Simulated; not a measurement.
# Ir2Pt: from a guess to a relaxed structure

Aim: relax a trial structure of Ir2Pt and see where it ends.

Method: DFT PBE, scalar-relativistic, plane waves, PAW.

### 1 The structure to begin with

Symmetry: P4/mmm, No. 123, tetragonal system. Conventional cell: a = 3.509 Å, b = 3.509 Å, c = 3.960 Å, α = 90.00°, β = 90.00°, γ = 90.00°. Around Ir (site symmetry 4mm) lie 2 Ir at 1.96 to 2.00 Å. Pt (site symmetry 4/mmm) is surrounded by 8 Ir at 2.68 Å.

Coordinates:

```xyz
3
Lattice="3.5092 0.0000 0.0000 0.0000 3.5092 0.0000 0.0000 0.0000 3.9600" Properties=species:S:1:pos:R:3 pbc="T T T"
Ir    0.0000    0.0000    0.9792
Ir    0.0000    0.0000    2.9808
Pt    1.7546    1.7546    1.9800
```

Recipe of the guess: random cell by space group and Wyckoff sites (P4/mmm, No. 123). The dimensions are guesses.

### 2 Probe: one point on a coarse mesh

File input.yaml:

```yaml
crystal:
  lattice:
    - [3.50920277, 0.0, 0.0]
    - [0.0, 3.50920277, 0.0]
    - [0.0, 0.0, 3.96002797]
  atoms:
    - { symbol: Ir, position: [0.0, 0.0, 0.24727596] }
    - { symbol: Ir, position: [0.0, 0.0, 0.75272404] }
    - { symbol: Pt, position: [0.5, 0.5, 0.5] }
basis:
  ecutwfc: 420
kpoints:
  mp_grid: { grid: [6, 6, 4] }
hamiltonian:
  xc: pbe
scf:
  occupations: { method: gaussian, width: 0.1 }
  lower_state_search: "off"
output:
  forces: true
  stress: true
  eigenvalues: true
```

Launch:

```sh
dft run input.yaml --threads 1 --pin off --max-ram 2560MiB --backend cpu --events-out ev --progress --plain --runs-dir out
```

Log (excerpt; [...] marks lines left out):

```text
[...]
SCF converged after 8 iterations
Free energy (F): -36384.894266 eV
[...]
E sigma→0 (E₀):  -36384.884964 eV
Entropy (-TS):   -0.018604 eV (-6.201 meV/atom)
Fermi energy:    21.407524 eV
[...]
--- Forces (eV/Å), atoms counted from 1 ---
  atom   1  Ir     0.00000000     0.00000000    -1.44159475
  atom   2  Ir    -0.00000000     0.00000000     1.44159475
  atom   3  Pt     0.00000000    -0.00000000    -0.00000000
[...]
--- Stress (GPa, compression-positive) ---
        7.466442       0.000000      -0.000000
        0.000000       7.466442      -0.000000
       -0.000000      -0.000000     258.911419
  P = ⅓ Tr σ = 91.2814 GPa (912.814 kbar)
--- Band table (eV; the first three rows and the last of 30) ---
[...]
```

Run time: 4 s. Hardware: 1 thread of Intel Xeon Platinum 8175M at 2.50GHz (Skylake/Cascade Lake), shared host; peak memory 0.37 GiB.

Read-out: pressure 91.3 GPa, largest force 1.44 eV/Å, gap on this mesh none (metal). A cheap, loose relaxation comes first.

(Continued in part 2 of 3.)
